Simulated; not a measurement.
# CH4F2OSi: ladder of methods at one geometry from a Python script

How do the methods compare on CH4F2OSi, in result and in cost? A script is to give a ladder of methods at one geometry; the system is CH4F2OSi.

All numbers are computed with an electronic-structure code through its Python package. The levels of theory stand in the script.

### Step 1. The system

Bond lengths: F1–C2 1.395 Å, C2–O3 1.410 Å, O3–Si4 1.757 Å, Si4–F5 1.546 Å, C2–H6 1.098 Å, C2–H7 1.120 Å, Si4–H8 1.471 Å, Si4–H9 1.418 Å. Angles: F1–C2–O3 107.2°, F1–C2–H6 111.0°, F1–C2–H7 108.7°, O3–C2–H6 107.7°, O3–C2–H7 113.5°, H6–C2–H7 108.8°, C2–O3–Si4 114.9°, O3–Si4–F5 107.1°, O3–Si4–H8 108.6°, O3–Si4–H9 107.2°, F5–Si4–H8 111.0°, F5–Si4–H9 111.5°, H8–Si4–H9 111.2°.

The script holds or builds the structure itself.

### Step 2. The code

run_methods.py

```python
# -*- coding: utf-8 -*-
"""CH4F2OSi at several levels of theory."""

from dataclasses import dataclass
from pathlib import Path

import dft as az
import numpy as np


@dataclass
class Options:
    basis: str = "cc-pVDZ"


cfg = Options()


def main():
    system = (
        az.Crystal.molecule()
        .atom("F", (-1.2115, -0.6964, 1.34))
        .atom("C", (-1.1284, 0.4483, 0.5467))
        .atom("O", (-0.6092, 0.052, -0.7032))
        .atom("Si", (1.0846, -0.4148, -0.6851))
        .atom("F", (1.8671, 0.7434, -0.0234))
        .atom("H", (-2.1232, 0.8792, 0.3732))
        .atom("H", (-0.4934, 1.205, 1.0735))
        .atom("H", (1.221, -1.655, 0.0936))
        .atom("H", (1.4814, -0.6081, -2.0323))
    )

    setup = system.calculation().basis(gaussian=cfg.basis)

    print("functional    E (Ha)        dipole (D)   HOMO (eV)  LUMO (eV)")
    for name in ["lda", "revpbe", "r2scan0", "hse06"]:
        summary = setup.functional(name).forces().orbitals().run(runs_dir="runs").report
        lines = Path(summary["orbitals_path"]).read_text().splitlines()
        field_of = lambda key: [line.split("=")[1].strip() for line in lines if line.startswith(key)]
        orbitals = [(27.211386 * float(e), s, float(n)) for e, s, n in zip(field_of("Ene="), field_of("Spin="), field_of("Occup="))]
        homo = max(e for e, _, n in orbitals if n > 0.5)
        lumo = min(e for e, _, n in orbitals if n < 0.5)
        dipole = 4.803205 * np.linalg.norm(summary["charge_distribution"]["dipole_moment_e_ang"])
        print(f"{name:10s} {summary['free_energy_ev'] / 27.211386246:14.6f} {dipole:9.3f} {homo:11.3f} {lumo:10.3f}")


if __name__ == "__main__":
    main()
```

### Step 3. The input behind the calls

The engine receives this input (first run):

```yaml
crystal:
  periodic: [false, false, false]
  atoms:
    - { symbol: F, position_ang: [-1.2115, -0.6964, 1.34] }
    - { symbol: C, position_ang: [-1.1284, 0.4483, 0.5467] }
    - { symbol: O, position_ang: [-0.6092, 0.052, -0.7032] }
    - { symbol: Si, position_ang: [1.0846, -0.4148, -0.6851] }
    - { symbol: F, position_ang: [1.8671, 0.7434, -0.0234] }
    - { symbol: H, position_ang: [-2.1232, 0.8792, 0.3732] }
    - { symbol: H, position_ang: [-0.4934, 1.205, 1.0735] }
    - { symbol: H, position_ang: [1.221, -1.655, 0.0936] }
    - { symbol: H, position_ang: [1.4814, -0.6081, -2.0323] }
basis:
  gaussian:
    orbitals: cc-pVDZ
hamiltonian:
  xc: lda
output:
  orbitals: {}
  forces: true
```

### Step 4. Running it

The run is started by

```
> python run_methods.py
```

Log:

```text
functional    E (Ha)        dipole (D)   HOMO (eV)  LUMO (eV)
lda           -601.627247     0.786      -7.234     -0.431
revpbe        -604.813642     0.790      -7.082     -0.074
r2scan0       -604.776195     0.907      -9.164      1.037
hse06         -604.527813     0.864      -8.456      0.356
```

Run time: 18 s. Hardware: 1 thread of Arm Neoverse V1, shared host; peak memory 0.27 GiB.

### Step 5. What changed from run to run

The engine's inputs for the other runs:

Run 2, against run 1:

```diff
@@ -17 +17 @@
-  xc: lda
+  xc: revpbe
```

Run 3, against run 1:

```diff
@@ -17 +17 @@
-  xc: lda
+  xc: r2scan0
```

Run 4, against run 1:

```diff
@@ -17 +17 @@
-  xc: lda
+  xc: hse06
```

### Step 6. What each run gave

The 4 runs, in the order started:

| run | functional | energy (eV) | SCF cycles | CPU time (s) |
| --- | --- | --- | --- | --- |
| 1 | lda | -16371.1114 | 16 | 1.9 |
| 2 | revpbe | -16457.8176 | 16 | 3.1 |
| 3 | r2scan0 | -16456.7986 | 17 | 7.7 |
| 4 | hse06 | -16450.0398 | 17 | 4.6 |

Totals hang on method, basis and potentials, so only like runs compare.

The fields below are those of run 1.

### Step 7. Pictures from the orbitals

The fields below are evaluated on a grid from the run's orbitals.

Frontier orbitals at LDA/cc-pVDZ, with the share of their density that lies nearest to each atom:

```
orbital  energy (eV)                                    lies on
 HOMO-1        -7.41                  O3 50 %; F1 16 %; H8 16 %
   HOMO        -7.23                  O3 47 %; H7 17 %; F1 16 %
   LUMO        -0.43  Si4 23 %; H8, H9 about 19 % each; F5 20 %
```

ELF in a plane through or near 3 of the atoms.

Values, 10 rows by 14 columns:
```
0.00 0.00 0.00 0.00 0.00 0.00 0.00 0.00 0.00 0.00 0.00 0.00 0.00 0.00
0.00 0.00 0.00 0.00 0.00 0.00 0.00 0.00 0.00 0.00 0.00 0.00 0.00 0.00
0.00 0.00 0.00 0.00 0.06 0.16 0.03 0.00 0.01 0.04 0.00 0.00 0.00 0.00
0.00 0.00 0.00 0.02 0.11 0.21 0.04 0.04 0.04 0.25 0.04 0.00 0.00 0.00
0.00 0.01 0.43 0.87 0.74 0.18 0.51 0.81 0.31 0.17 0.29 0.34 0.01 0.00
0.00 0.03 0.96 1.00 0.99 0.30 0.72 0.27 0.68 0.79 1.00 0.99 0.13 0.00
0.00 0.01 0.82 1.00 0.96 0.25 0.44 0.81 0.35 0.39 0.99 0.93 0.03 0.00
0.00 0.00 0.02 0.18 0.11 0.02 0.03 0.10 0.02 0.01 0.06 0.01 0.00 0.00
0.00 0.00 0.00 0.00 0.00 0.00 0.00 0.00 0.00 0.00 0.00 0.00 0.00 0.00
0.00 0.00 0.00 0.00 0.00 0.00 0.00 0.00 0.00 0.00 0.00 0.00 0.00 0.00
```
The map spans 9.9 Å across and 7.9 Å up, centred on the molecule. Atoms in the plane (x, y in Å): O3 (0.2, -0.2), H6 (2.2, -0.4), H9 (-2.4, -0.3).

log10 of the density (e/Å³) in the same plane.

Ten even steps from ' ' (-4.0) to '@' (1.3):
```
                                                        
                                                        
                ........                                
            ....::::::::............::..                
          ....::::----::::::..::::----::::              
        ..::::------==----------========--..            
      ..::::--====================++++====::..          
    ..::::--==++++++++++++++++++++++++++==--::....      
    ..::--==++************######******++++==--::..      
  ..::--==++**####******##%%@@%%######****++==--::      
  ..::--==**########****##%%@@%%##########**++--::..    
  ..::--==++**####******##%%%%%%##****####**++--::..    
    ..----++++******++++****##****++++**++++==--::      
    ..::::--==============++++++==========----::..      
      ..::::----------------------::::::::::....        
          ....::::::::::::..................            
            ..............                              
                                                        
                                                        
                                                        
```
The map spans 9.9 Å across and 7.9 Å up, centred on the molecule. Atoms in the plane (x, y in Å): O3 (0.2, -0.2), H6 (2.2, -0.4), H9 (-2.4, -0.3).

On the surface of density 0.002 e/bohr³ the electrostatic potential runs from -1.01 V near O3 to 1.38 V near H9.

### Step 8. Results

```
                                     quantity    value
                                runs compared        4
HOMO-LUMO gap of the mean field (LDA/cc-pVDZ)  6.80 eV
```

In words: The dearest, run 3 (r2scan0), took some 4.1 times as long as run 1 (lda). What to keep in mind:
- The geometry is a force-field or estimated start, not a minimum of this method, and the basis set is short of its limit. A lower total doesn't mark the better method: functionals have no common bound, and MP2 and coupled cluster aren't variational.
- Levels such as HOMO and LUMO are orbital energies: with these approximate functionals they aren't the ionisation energy and electron affinity, and their gap isn't the fundamental gap.
- For Al to Cl the sets with a tight d function, cc-pV(X+d)Z, are usual.
- hse06 follows the composition of plane-wave codes, whose totals differ by tens of mHa, up to about 0.1 Ha, from the form usual in Gaussian-basis programs (wpbeh).
